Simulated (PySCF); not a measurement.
# ClI3: the energy surface near the minimum

How stiff is ClI3 (singlet) against stretching and bending? Rigid scans start from its PBE0 minimum.

Program: PySCF 2.14.0. Level of theory: PBE0, basis Cl def2-SVP, I def2-SVP with ECP28, scalar-relativistic core potentials, no spin–orbit coupling, density fitting. These are calculated values, not measurements.

## 1. Starting geometry

4 atoms, charge 0, spin multiplicity 1.

Bond lengths: Cl1–I2 2.635 Å, Cl1–I3 2.636 Å, Cl1–I4 2.636 Å. Angles: I2–Cl1–I3 119.9°, I2–Cl1–I4 119.9°, I3–Cl1–I4 120.2°.

Z-matrix (Å, degrees; charge 0 multiplicity 1):
```
Cl
I  1 2.6353
I  1 2.6364 2 119.89
I  1 2.6364 2 119.89 3 180.00
```

## 2. Breathing scan

One driver script runs all scans and calls PySCF for each point, on a (75, 302) grid.

Command:

```sh
$ OMP_NUM_THREADS=2 python axn.py task.json out
```

A rigid scan with PBE0: all bonds to the central atom are scaled together. Each point starts from its neighbour's orbitals, and energies count from the minimum.

```tsv
scale of all bonds to the centre	energy (kJ/mol)	dipole size (D)
0.88	161.7	0.02
0.92	61.7	0.02
0.96	13.3	0.01
1.00	0.0	0.01
1.04	10.1	0.01
1.08	35.2	0.01
1.14	88.6	0.01
1.22	170.7	0.01
1.35	296.4	0.01
```

The scan needed 30 s of wall time on 2 threads of Arm Neoverse V2, shared host.

## 3. Stretching one bond

A rigid scan with PBE0: the bond from Cl to the last atom (I) is scaled and the rest held.

```tsv
scale of one bond	energy (kJ/mol)	dipole size (D)
0.92	13.0	1.37
0.96	2.8	0.65
1.00	0.0	0.01
1.05	3.3	0.74
1.12	15.5	1.57
1.20	34.0	2.29
1.35	68.8	3.21
1.55	103.0	3.93
1.80	126.8	4.45
2.20	142.2	5.03
```

The scan took 38 s.

A restricted determinant lies too high at long bonds, where the pair should uncouple.

## 4. Umbrella curve

A rigid scan with PBE0: angle between each bond and the threefold axis, bonds fixed.

```tsv
angle of the bonds to the threefold axis (°)	energy (kJ/mol)	dipole size (D)
55	165.5	0.14
60	127.5	0.07
65	93.2	0.05
70	62.4	0.04
75	36.4	0.04
80	16.6	0.04
85	4.2	0.02
90	0.0	0.00
```

The scan took 14 s.

## 5. What came out

| quantity | value |
| --- | --- |
| all bonds 4 % longer | 10.1 kJ/mol |
| one bond 20 % longer | 34.0 kJ/mol |

**Reading.** The well is lopsided, 13.3 kJ/mol for 4 % shorter bonds against 10.1 for 4 % longer ones.  Spin–orbit coupling is left out.
